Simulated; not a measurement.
# Sc6TlIn: one candidate structure, part 3 of 3

Where does Sc6TlIn go from the start given, ZrTiF6 type (Fm-3m, No. 225)?

DFT PBE, scalar-relativistic, plane waves, PAW. The steps go on from the part before.

## 4. The relaxation

Input file input.yaml:

```yaml
crystal:
  lattice:
    - [0.0, 5.4897787668, 5.4897787668]
    - [5.4897787668, 0.0, 5.4897787668]
    - [5.4897787668, 5.4897787668, 0.0]
  atoms:
    - { symbol: Sc, position: [0.250962758, 0.250962758, 0.749037242] }
    - { symbol: Sc, position: [0.749037242, 0.749037242, 0.250962758] }
    - { symbol: Sc, position: [0.749037242, 0.250962758, 0.250962758] }
    - { symbol: Sc, position: [0.250962758, 0.749037242, 0.749037242] }
    - { symbol: Sc, position: [0.250962758, 0.749037242, 0.250962758] }
    - { symbol: Sc, position: [0.749037242, 0.250962758, 0.749037242] }
    - { symbol: Tl, position: [0.0, 0.0, 0.0] }
    - { symbol: In, position: [0.5, 0.5, 0.5] }
basis:
  ecutwfc: 420
kpoints:
  mp_grid: { grid: [6, 6, 6] }
hamiltonian:
  xc: pbe
scf:
  occupations: { method: gaussian, width: 0.1 }
output:
  forces: true
  stress: true
  eigenvalues: true
relax:
  adjacent_minimum: "off"
  f_tol: 0.01
  max_steps: 80
  cell: { stress_tol: 0.05 }
```

Launch:

```
dft run input.yaml --threads 1 --pin off --max-ram 2560MiB --backend cpu --events-out ev --progress --plain --runs-dir out
```

What it wrote:

```text
Warning: RAYON_NUM_THREADS=1 ignored (pool sized by the plan → 1); use --threads N
Engine: dft, aarch64-unknown-linux-gnu
Pseudopotentials: kind: paw
Pseudopotential: Sc, paw, valence charge 11, recommended cutoff 420 eV (normal), Sc.paw
Pseudopotential: Tl, paw, valence charge 13, recommended cutoff 420 eV (normal), Tl.paw
Pseudopotential: In, paw, valence charge 13, recommended cutoff 420 eV (normal), In.paw
Functional definition: PBE
  parameter kappa = 0.804
  parameter beta = 0.06672455060314922
  exchange = pbe_x(kappa = kappa, mu = beta*pi^2/3)
  correlation = pbe_c(beta = beta)
Crystal: 8 atoms, lattice volume = 330.898 Å³
Basis set: ecut = 420 eV, 6423 PW (Γ), exchange–correlation on 108×108×108 points (8 copies of the dense FFT grid, shifted against one another)
Bands: 56, of which v1, the nominal top of the filled ones, is band 46 counted from 1 (45 counted from 0)
Symmetry: 48 space group operations
Space group: Fm-3m (ITA 225), of the structure as read, at distance tolerance 6.9e-5 Å
k-points: 16 of 216
Non-local potential: Sc, projectors of the file, l = 0: 3, l = 1: 2, l = 2: 3, l = 3: 1
Non-local potential: Tl, projectors of the file, l = 0: 2, l = 1: 2, l = 2: 2, l = 3: 1
Non-local potential: In, projectors of the file, l = 0: 2, l = 1: 2, l = 2: 2, l = 3: 2
PAW form: soft (Blöchl's): semilocal exchange-correlation on the pseudo side does not see the compensation charge
PAW one-centre angular grid: Sc, 590 points (default); XC on 64 Gauss nodes
PAW one-centre angular grid: Tl, 590 points (default); XC on 64 Gauss nodes
PAW one-centre angular grid: In, 590 points (default); XC on 64 Gauss nodes
Initial density: superposition of atomic densities (neutral atoms: chi_scale 0, normalization atom), corrected by the library's trained network
Initial wavefunctions: pseudopotential atomic-orbital guess
Functional: x = pbe(κ = 0.804, μ = 0.2195149727645171), c = pbe(β = 0.06672455060314922)
SCF iter   1: F=—  HF=-29849.121985 eV  |F-HF|=—  |Δ(HF+E_count)|=         —  Δρ=5.43e-3  dr2=6.83e-2  ethr=1.77e-3  ⟨swp⟩=8.8  Hψ=3879  notcnv=0
preconditioner: auto → LDOS  [metal: Δε(μ)=0.002 eV  Ē_g=5.392 eV  σ=0.100 eV  W_gap=0.01  n_scr=58 (ndim 8)  ℏωp=11.9 eV  f_vac=0.050  D(μ)=21.91/eV (n_scr^D=258)  β→1.0]
SCF iter   2: F=—  HF=-29849.125059 eV  |F-HF|=—  |Δ(HF+E_count)|=   3.07e-3  Δρ=1.87e-3  dr2=6.59e-3  ethr=7.42e-5  ⟨swp⟩=2.8  Hψ=2042  notcnv=0
SCF iter   3: F=—  HF=-29849.124366 eV  |F-HF|=—  |Δ(HF+E_count)|=   6.92e-4  Δρ=6.17e-4  dr2=1.30e-3  ethr=7.17e-6  ⟨swp⟩=2.2  Hψ=1702  notcnv=0
SCF iter   4: F=—  HF=-29849.124262 eV  |F-HF|=—  |Δ(HF+E_count)|=   1.04e-4  Δρ=2.73e-4  dr2=2.72e-4  ethr=1.41e-6  ⟨swp⟩=2.2  Hψ=1225  notcnv=0
SCF iter   5: F=—  HF=-29849.124233 eV  |F-HF|=—  |Δ(HF+E_count)|=   2.92e-5  Δρ=8.63e-5  dr2=2.80e-5  ethr=2.96e-7  ⟨swp⟩=3.0  Hψ=1943  notcnv=0
SCF iter   6: F=—  HF=-29849.124150 eV  |F-HF|=—  |Δ(HF+E_count)|=   8.25e-5  Δρ=1.61e-5  dr2=1.36e-6  ethr=3.05e-8  ⟨swp⟩=2.0  Hψ=1521  notcnv=0
SCF iter   7: F=—  HF=-29849.124151 eV  |F-HF|=—  |Δ(HF+E_count)|=   4.16e-7  Δρ=6.82e-6  dr2=1.64e-7  ethr=1.48e-9  ⟨swp⟩=2.6  Hψ=1554  notcnv=0
SCF iter   8: F=-29849.124151 eV  HF=-29849.124151 eV  |F-HF|=1.14e-9  |Δ(HF+E_count)|=   1.34e-7  Δρ=2.16e-6  dr2=1.56e-8  ethr=1.09e-10  ⟨swp⟩=17.6  Hψ=3529  notcnv=0
SCF 1 converged in 8 iterations: F = -29849.124151 eV  dr2 = 1.56e-8
relax step   1: F+E_penalty+E_count = -29849.12415086 eV  Δ(F+E_penalty+E_count) = +0.000e0 eV  max|allowed force component| = 6.507e-3 eV/Å  Δτ_max = 0.0000 Å  P = +0.217 GPa  Ω = 330.898 Å³  (8 SCF iters, dr2 threshold 1.00e-7 eV, accepted)
Crystal: 8 atoms, lattice volume = 333.760 Å³
Initial density: handed on by an earlier stage of this run
Initial wavefunctions: those handed on with the density
iter 1 solved again at ethr=8.06e-7 eV; its pass at ethr=3.10e-3 eV (dr2=7.42e-4 eV) is discarded
SCF iter   1: F=—  HF=-29849.125495 eV  |F-HF|=—  |Δ(HF+E_count)|=         —  Δρ=3.22e-4  dr2=6.76e-4  ethr=8.06e-7  ⟨swp⟩=2.1  Hψ=4316  notcnv=0
preconditioner: auto → LDOS  [metal: Δε(μ)=0.016 eV  Ē_g=5.472 eV  σ=0.100 eV  W_gap=0.09  n_scr=58 (ndim 8)  ℏωp=11.9 eV  f_vac=0.049  D(μ)=21.85/eV (n_scr^D=258)  β→1.0]
SCF iter   2: F=—  HF=-29849.125334 eV  |F-HF|=—  |Δ(HF+E_count)|=   1.61e-4  Δρ=2.22e-4  dr2=1.30e-4  ethr=7.35e-7  ⟨swp⟩=2.0  Hψ=1264  notcnv=0
SCF iter   3: F=—  HF=-29849.125314 eV  |F-HF|=—  |Δ(HF+E_count)|=   1.99e-5  Δρ=5.67e-5  dr2=2.09e-5  ethr=1.41e-7  ⟨swp⟩=2.0  Hψ=1251  notcnv=0
SCF iter   4: F=—  HF=-29849.125240 eV  |F-HF|=—  |Δ(HF+E_count)|=   7.46e-5  Δρ=2.02e-5  dr2=3.31e-6  ethr=2.27e-8  ⟨swp⟩=2.0  Hψ=1227  notcnv=0
SCF iter   5: F=—  HF=-29849.125239 eV  |F-HF|=—  |Δ(HF+E_count)|=   5.30e-7  Δρ=5.82e-6  dr2=1.27e-7  ethr=3.60e-9  ⟨swp⟩=2.0  Hψ=1286  notcnv=0
SCF iter   6: F=-29849.125239 eV  HF=-29849.125239 eV  |F-HF|=9.56e-9  |Δ(HF+E_count)|=   1.66e-8  Δρ=1.50e-6  dr2=1.22e-8  ethr=1.28e-10  ⟨swp⟩=6.7  Hψ=3291  notcnv=0
SCF 2 converged in 6 iterations: F = -29849.125239 eV  dr2 = 1.22e-8
relax step   2: F+E_penalty+E_count = -29849.12523935 eV  Δ(F+E_penalty+E_count) = -1.088e-3 eV  max|allowed force component| = 2.953e-4 eV/Å  Δτ_max = 0.0007 Å  P = -0.054 GPa  Ω = 333.760 Å³  energy of the carried Pulay correction = -3.555e-4 eV  (6 SCF iters, dr2 threshold 1.17e-7 eV, accepted)
Crystal: 8 atoms, lattice volume = 333.183 Å³
iter 1 solved again at ethr=2.92e-8 eV; its pass at ethr=3.10e-3 eV (dr2=2.68e-5 eV) is discarded
SCF iter   1: F=—  HF=-29849.125479 eV  |F-HF|=—  |Δ(HF+E_count)|=         —  Δρ=6.29e-5  dr2=2.45e-5  ethr=2.92e-8  ⟨swp⟩=2.9  Hψ=4229  notcnv=0
preconditioner: auto → LDOS  [metal: Δε(μ)=0.001 eV  Ē_g=5.452 eV  σ=0.100 eV  W_gap=0.01  n_scr=58 (ndim 8)  ℏωp=11.9 eV  f_vac=0.048  D(μ)=21.93/eV (n_scr^D=258)  β→1.0]
SCF iter   2: F=—  HF=-29849.125493 eV  |F-HF|=—  |Δ(HF+E_count)|=   1.46e-5  Δρ=4.29e-5  dr2=4.76e-6  ethr=2.66e-8  ⟨swp⟩=2.0  Hψ=1264  notcnv=0
SCF iter   3: F=—  HF=-29849.125410 eV  |F-HF|=—  |Δ(HF+E_count)|=   8.34e-5  Δρ=1.06e-5  dr2=7.35e-7  ethr=5.18e-9  ⟨swp⟩=2.0  Hψ=1253  notcnv=0
SCF iter   4: F=—  HF=-29849.125410 eV  |F-HF|=—  |Δ(HF+E_count)|=   1.11e-7  Δρ=3.91e-6  dr2=1.10e-7  ethr=7.99e-10  ⟨swp⟩=2.0  Hψ=1230  notcnv=0
SCF iter   5: F=-29849.125410 eV  HF=-29849.125410 eV  |F-HF|=1.46e-10  |Δ(HF+E_count)|=   1.87e-8  Δρ=1.09e-6  dr2=4.60e-9  ethr=8.00e-12  ⟨swp⟩=4.1  Hψ=3274  notcnv=0
SCF 3 converged in 5 iterations: F = -29849.125410 eV  dr2 = 4.60e-9
relax step   3: F+E_penalty+E_count = -29849.12540968 eV  Δ(F+E_penalty+E_count) = -1.703e-4 eV  max|allowed force component| = 2.230e-4 eV/Å  Δτ_max = 0.0000 Å  P = -0.001 GPa  Ω = 333.183 Å³  energy of the carried Pulay correction = -2.842e-4 eV  (5 SCF iters, dr2 threshold 7.36e-9 eV, accepted)
Initial wavefunctions: pseudopotential atomic-orbital guess (no wavefunctions were taken with the density)
iter 1 solved again at ethr=3.24e-8 eV; its pass at ethr=3.10e-3 eV (dr2=2.98e-5 eV) is discarded
SCF iter   1: F=—  HF=-29849.125753 eV  |F-HF|=—  |Δ(HF+E_count)|=         —  Δρ=9.66e-6  dr2=4.38e-8  ethr=3.24e-8  ⟨swp⟩=10.6  Hψ=7303  notcnv=0
preconditioner: auto → LDOS  [metal: Δε(μ)=0.015 eV  Ē_g=5.472 eV  σ=0.100 eV  W_gap=0.08  n_scr=58 (ndim 8)  ℏωp=11.9 eV  f_vac=0.048  D(μ)=21.91/eV (n_scr^D=258)  β→1.0]
SCF iter   2: F=—  HF=-29849.125694 eV  |F-HF|=—  |Δ(HF+E_count)|=   5.86e-5  Δρ=2.18e-6  dr2=1.25e-8  ethr=4.76e-11  ⟨swp⟩=3.4  Hψ=1911  notcnv=0
SCF iter   3: F=—  HF=-29849.125694 eV  |F-HF|=—  |Δ(HF+E_count)|=   4.18e-9  Δρ=6.34e-7  dr2=1.03e-9  ethr=1.36e-11  ⟨swp⟩=3.4  Hψ=2103  notcnv=0
SCF iter   4: F=—  HF=-29849.125694 eV  |F-HF|=—  |Δ(HF+E_count)|=  2.33e-10  Δρ=1.37e-7  dr2=1.09e-10  ethr=1.12e-12  ⟨swp⟩=2.2  Hψ=1248  notcnv=0
SCF iter   5: F=-29849.125694 eV  HF=-29849.125694 eV  |F-HF|=2.18e-11  |Δ(HF+E_count)|=  5.09e-11  Δρ=9.27e-8  dr2=4.41e-11  ethr=1.00e-12  ⟨swp⟩=5.2  Hψ=2785  notcnv=0
the search or the solves at the SCF's close seem to have found levels that the self-consistency loop had missed (the run counts 1). By its estimate they hold under 1e-12 electrons; where the run keeps them, the occupations were computed again with them
SCF 4 converged in 5 iterations: F = -29849.125694 eV  dr2 = 4.41e-11
relax step   4: F+E_penalty+E_count = -29849.12569403 eV  Δ(F+E_penalty+E_count) = -2.843e-4 eV  max|allowed force component| = 2.174e-4 eV/Å  Δτ_max = 0.0000 Å  P = -0.001 GPa  Ω = 333.183 Å³  stress off target by 8.03e-4 GPa  SCF on the basis re-selected at this cell (its energy is not comparable with the rows above)  (5 SCF iters)
basis re-selected at this cell: Δ(F+E_penalty+E_count) = -2.843e-4 eV, ΔP = -0.000 GPa vs the last step (what re-selecting the basis moved, of the pressure what is left beyond the Pulay correction that the steps carried, after the strain that the cell walked since its last selection, with what the two solves' SCF thresholds leave and, on support functions, any second-order correction that the steps lacked; it is no measure of the basis error at this ecutwfc). This SCF's stress stands 8.03e-4 GPa from its target on what of the cell is left free (relax.cell.stress_tol is 5.00e-2 GPa) and its largest allowed force component is 2.17e-4 eV/Å (relax.f_tol is 1.00e-2 eV/Å): within both
SCF converged after 5 iterations
Free energy (F): -29849.125694 eV
Harris-Foulkes:  -29849.125694 eV  (|F-HF|=2.18e-11)
Internal energy: -29849.016156 eV  (E = F + TS)
E sigma→0 (E₀):  -29849.070925 eV
Entropy (-TS):   -0.109538 eV (-13.692 meV/atom)
Fermi energy:    4.817705 eV
--- Per-component energies (eV) ---
  E_band       = -1536.371925
  E_kinetic    = 2129.038025
  E_local      = -10976.842889  (includes V_loc(G=0)·N_el)
  E_nonlocal   = 1182.131200
  E_hartree    = 4202.325369
  E_xc         = -1063.926487
  E_vxc        = -1005.834350  (∫ρ·V_xc dr)
  E_paw        = -20049.683954  (= ΣΔE_a)
  E_vpaw       = -1269.514223  (= ΣTr[D̂ρ^β])
  E_aug_tail   = 0.000124  (compensation charges beyond the density's cutoff)
  E_ewald      = -5272.057544
  E_smearing   = -0.109538  (= −TS)
  E_closure    = 0.000000  (closes the sum)
  Σ components = -29849.125694   (vs F -29849.125694, Δ=0.00e0)
--- Forces (eV/Å), atoms counted from 1 ---
  atom   1  Sc    -0.00000000    -0.00000000     0.00021744
  atom   2  Sc    -0.00000000    -0.00000000    -0.00021744
  atom   3  Sc     0.00021744     0.00000000    -0.00000000
  atom   4  Sc    -0.00021744    -0.00000000    -0.00000000
  atom   5  Sc    -0.00000000     0.00021744    -0.00000000
  atom   6  Sc     0.00000000    -0.00021744    -0.00000000
  atom   7  Tl     0.00000000    -0.00000000     0.00000000
  atom   8  In     0.00000000    -0.00000000    -0.00000000
  max |Σ_I F_I| component: 2.95e-18 eV/Å
--- Stress (GPa, compression-positive) ---
       -0.000803      -0.000000      -0.000000
       -0.000000      -0.000803       0.000000
       -0.000000       0.000000      -0.000803
  P = ⅓ Tr σ = -0.0008 GPa (-0.008 kbar)
--- Band table (eV; the first three rows and the last of 16) ---
  k-point 0: bands = ["-45.9016", "-45.8975", "-45.8975", "-45.8975", "-45.8960", "-45.8960", "-24.5815", "-24.5815", "-24.5815", "-24.5695", "-24.5695", "-24.5695", "-24.5612", "-24.5612", "-24.5612", "-24.5475", "-24.5475", "-24.5475", "-24.4484", "-24.3941", "-24.3941", "-24.3941", "-24.3891", "-24.3891", "-9.5605", "-9.5605", "-9.4423", "-9.4423", "-9.4423", "-7.1985", "-7.1985", "-7.0296", "-7.0296", "-7.0296", "-2.8725", "-0.9536", "2.1333", "2.1333", "2.1333", "3.0220", "4.3362", "4.3362", "4.3362", "4.4798", "4.5103", "4.5103", "4.7413", "4.7413", "4.7413", "5.3290", "5.3290", "5.3290", "5.3972", "5.3972", "5.3972", "5.4748"]
  k-point 1: bands = ["-45.9013", "-45.8978", "-45.8974", "-45.8974", "-45.8961", "-45.8961", "-24.5805", "-24.5803", "-24.5803", "-24.5701", "-24.5685", "-24.5685", "-24.5618", "-24.5618", "-24.5603", "-24.5487", "-24.5487", "-24.5484", "-24.4449", "-24.3979", "-24.3940", "-24.3940", "-24.3896", "-24.3896", "-9.5602", "-9.5602", "-9.4423", "-9.4423", "-9.4423", "-7.1994", "-7.1994", "-7.0296", "-7.0296", "-7.0296", "-2.8267", "-1.0553", "2.2210", "2.2210", "2.2460", "3.0070", "3.9531", "3.9531", "4.2390", "4.4686", "4.6633", "4.6633", "4.8177", "4.8177", "4.8671", "5.1425", "5.2232", "5.2232", "5.3467", "5.3467", "5.3912", "5.5627"]
  k-point 2: bands = ["-45.9005", "-45.8985", "-45.8971", "-45.8971", "-45.8964", "-45.8964", "-24.5781", "-24.5769", "-24.5769", "-24.5721", "-24.5686", "-24.5686", "-24.5611", "-24.5611", "-24.5578", "-24.5521", "-24.5521", "-24.5509", "-24.4353", "-24.4081", "-24.3936", "-24.3936", "-24.3907", "-24.3907", "-9.5597", "-9.5597", "-9.4422", "-9.4422", "-9.4422", "-7.2011", "-7.2011", "-7.0296", "-7.0296", "-7.0296", "-2.7212", "-1.2636", "2.4777", "2.4777", "2.5015", "2.9365", "3.4022", "3.4022", "4.1597", "4.3794", "4.7648", "4.7648", "4.9594", "4.9594", "4.9787", "5.0097", "5.0477", "5.0477", "5.2824", "5.2824", "5.5713", "5.6858"]
  k-point 15: bands = ["-45.8994", "-45.8987", "-45.8975", "-45.8975", "-45.8968", "-45.8962", "-24.5793", "-24.5732", "-24.5651", "-24.5651", "-24.5649", "-24.5647", "-24.5645", "-24.5642", "-24.5641", "-24.5637", "-24.5555", "-24.5496", "-24.4245", "-24.4150", "-24.3965", "-24.3958", "-24.3929", "-24.3900", "-9.5607", "-9.5600", "-9.4422", "-9.4422", "-9.4422", "-7.2038", "-7.2000", "-7.0296", "-7.0295", "-7.0294", "-2.6336", "-1.2903", "2.0323", "2.0965", "2.4989", "3.2804", "3.5886", "3.7500", "4.2472", "4.4482", "4.5424", "4.6074", "4.9538", "5.0105", "5.0207", "5.0393", "5.1606", "5.1764", "5.2572", "5.3640", "5.4889", "5.5007"]
--- Relaxed structure (3 steps of the walk, 3 accepted, 1 SCFs on fresh bases) ---
  F+E_penalty+E_count = -29849.12569403 eV   max|allowed force component| = 2.174e-4 eV/Å   (the final SCF, on the basis selected at the relaxed cell)
  cell:  # Å, volume = 333.1828 Å³
    - [1.3111626276054568e-35, 5.502383384355489, 5.502383384355489]
    - [5.502383384355489, 1.7100782591115104e-34, 5.502383384355489]
    - [5.502383384355489, 5.502383384355489, -2.5535638565003906e-34]
  atoms:
    - { symbol: Sc, position: [0.2509038040045337, 0.2509038040045337, 0.7490961959954661] }
    - { symbol: Sc, position: [0.7490961959954662, 0.7490961959954662, 0.2509038040045336] }
    - { symbol: Sc, position: [0.7490961959954661, 0.2509038040045337, 0.2509038040045337] }
    - { symbol: Sc, position: [0.2509038040045336, 0.7490961959954662, 0.7490961959954662] }
    - { symbol: Sc, position: [0.2509038040045337, 0.7490961959954661, 0.2509038040045337] }
    - { symbol: Sc, position: [0.7490961959954662, 0.2509038040045336, 0.7490961959954662] }
    - { symbol: Tl, position: [-9.56614919482046e-21, -7.483197354012847e-21, 4.783074597410119e-21] }
    - { symbol: In, position: [0.5, 0.5, 0.5] }
```

It took 1.8 min on 1 thread of Arm Neoverse V1, shared host; peak memory 0.69 GiB.

Relaxation path:

| step | E - E(step 1) (eV/cell) | largest force component (eV/Å) | pressure (GPa) | volume (Å³) |
| --- | --- | --- | --- | --- |
| 1 | 0.0000 | 0.0065 | 0.22 | 330.90 |
| 2 | -0.0011 | 0.0003 | -0.05 | 333.76 |
| 3 | -0.0013 | 0.0002 | 0.00 | 333.18 |
| 4 | -0.0015 | 0.0002 | 0.00 | 333.18 |

Step 1 is the start. Step 4 repeats the geometry before it on a plane-wave basis chosen anew for that cell, so its energy need not be comparable with the rows above.

Lengths and angles in the start's conventional setting:

|  | before | after | change |
| --- | --- | --- | --- |
| a (Å) | 10.980 | 11.005 | +0.2 % |
| b (Å) | 10.980 | 11.005 | +0.2 % |
| c (Å) | 10.980 | 11.005 | +0.2 % |
| volume (Å³/atom) | 41.36 | 41.65 | +0.7 % |
| shortest distance (Å) | 2.734 | 2.741 | +0.3 % |
| space group (0.01 Å) | Fm-3m | Fm-3m | same |

The run keeps the 48 symmetry operations of the start, so it could not have lowered the symmetry.

## 5. Variant: xc_grid 4, occupations.method methfessel_paxton, occupations.width 0.001

Input file input.yaml:

```yaml
crystal:
  lattice:
    - [0.0, 5.5023833844, 5.5023833844]
    - [5.5023833844, 0.0, 5.5023833844]
    - [5.5023833844, 5.5023833844, 0.0]
  atoms:
    - { symbol: Sc, position: [0.250903804, 0.250903804, 0.749096196] }
    - { symbol: Sc, position: [0.749096196, 0.749096196, 0.250903804] }
    - { symbol: Sc, position: [0.749096196, 0.250903804, 0.250903804] }
    - { symbol: Sc, position: [0.250903804, 0.749096196, 0.749096196] }
    - { symbol: Sc, position: [0.250903804, 0.749096196, 0.250903804] }
    - { symbol: Sc, position: [0.749096196, 0.250903804, 0.749096196] }
    - { symbol: Tl, position: [0.0, 0.0, 0.0] }
    - { symbol: In, position: [0.5, 0.5, 0.5] }
basis:
  ecutwfc: 420
  xc_grid: 4
kpoints:
  mp_grid: { grid: [6, 6, 6] }
hamiltonian:
  xc: pbe
scf:
  occupations: { method: methfessel_paxton, width: 0.001 }
output:
  forces: true
  eigenvalues: true
  stress: true
```

Launch:

```
dft run input.yaml --threads 1 --pin off --max-ram 2560MiB --backend cpu --events-out ev --progress --plain --runs-dir out
```

What it wrote, cut to the lines that bear on the results:

```text
Warning: RAYON_NUM_THREADS=1 ignored (pool sized by the plan → 1); use --threads N
[...]
[... 5 set-up lines as earlier in the session ...]
[...]
Crystal: 8 atoms, lattice volume = 333.183 Å³
[...]
  atom   5  Sc    -0.00000000    -0.00940493    -0.00000000
  atom   6  Sc     0.00000000     0.00940493    -0.00000000
  atom   7  Tl     0.00000000    -0.00000000    -0.00000000
  atom   8  In     0.00000000    -0.00000000     0.00000000
[...]
--- Stress (GPa, compression-positive) ---
       -0.023778       0.000000       0.000000
       -0.000000      -0.023778       0.000000
        0.000000       0.000000      -0.023778
  P = ⅓ Tr σ = -0.0238 GPa (-0.238 kbar)
--- Band table (eV; the first three rows and the last of 16) ---
[...]
```

It took 50 s on 1 thread of Arm Neoverse V1, shared host; peak memory 1.1 GiB.

| run | ending | energy change | pressure (GPa) | gap (eV) | force (eV/Å) | cycles | time |
| --- | --- | --- | --- | --- | --- | --- | --- |
| step 4 | converged | 0 | 0.0 | 0.00 | 0.00 | - | 1.8 min |
| variant | converged | -0.2 meV/atom (σ→0) | 0.0 | 0.00 | 0.01 | 15 | 50 s |

Changing the numerical grids and smearing leaves the energy as it was (-0.2 meV/atom).

## 6. Results

The summary covers parts 1 to 3. Changes of volume or cell count from the first structure of part 1.

Formation energies count from the elements, computed with the same settings in runs not shown here.

```
                          quantity                                                                         value
               cell (conventional)  a = 11.005 Å, b = 11.005 Å, c = 11.005 Å, α = 90.00°, β = 90.00°, γ = 90.00°
                       space group                                                               Fm-3m (No. 225)
                            volume                                                                 41.65 Å³/atom
                   gap on the mesh                                                                  none (metal)
formation energy from the elements                                                                +0.973 eV/atom
```

What this shows: The space group stayed Fm-3m, and from the first guess the volume went from 28.49 to 41.65 Å³/atom. The formation energy of +0.97 eV/atom is positive, so the elements lie lower than this structure; another structure of the compound can lie lower. The runs treat Tl without spin-orbit coupling.
